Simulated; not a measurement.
# SrHfO3: the cost of one run

Method: DFT PBE, scalar-relativistic, plane waves, PAW.

### 1 Starting point

The structure is trigonal, space group R-3m (No. 166). Conventional cell: a = 5.048 Å, b = 5.048 Å, c = 11.787 Å, α = 90.00°, β = 90.00°, γ = 120.00°. Around Sr (site symmetry -3m) lie 6 O at 2.45 Å. Hf (site symmetry -3m) has 6 O at 2.52 Å as nearest neighbours. Around O (site symmetry 2/m) lie 2 Sr at 2.45 Å and 2 Hf at 2.52 Å.

As a file:

```xyz
5
Lattice="2.5242 1.4574 3.9289 -2.5242 1.4574 3.9289 0.0000 -2.9147 3.9289" Properties=species:S:1:pos:R:3 pbc="T T T"
Sr    0.0000    0.0000    5.8934
Hf    0.0000    0.0000    0.0000
O     0.0000    1.4574    3.9289
O    -1.2621   -0.7287    3.9289
O     1.2621   -0.7287    3.9289
```

A structure generator made this guess: random cell by space group and Wyckoff sites (R-3m, No. 166). The dimensions are guesses.

### 2 Probe: one point on a coarse mesh

File input.yaml:

```yaml
crystal:
  lattice:
    - [2.52421461, 1.45735598, 3.92892575]
    - [-2.52421461, 1.45735598, 3.92892575]
    - [0.0, -2.91471197, 3.92892575]
  atoms:
    - { symbol: Sr, position: [0.5, 0.5, 0.5] }
    - { symbol: Hf, position: [0.0, 0.0, 0.0] }
    - { symbol: O, position: [0.5, 0.5, 0.0] }
    - { symbol: O, position: [0.0, 0.5, 0.5] }
    - { symbol: O, position: [0.5, 0.0, 0.5] }
basis:
  ecutwfc: 420
kpoints:
  mp_grid: { grid: [6, 6, 6] }
hamiltonian:
  xc: pbe
scf:
  occupations: { method: gaussian, width: 0.1 }
  lower_state_search: "off"
output:
  forces: true
  stress: true
  eigenvalues: true
```

Command:

```console
> dft run input.yaml --threads 1 --pin off --max-ram 2560MiB --backend cpu --events-out ev --progress --plain --runs-dir out
```

Q: Estimate wall time and peak memory on 1 thread of Intel Xeon Platinum 8259CL at 2.50GHz (Skylake/Cascade Lake), shared host.

About 5.2 s, with a peak of 0.46 GiB.
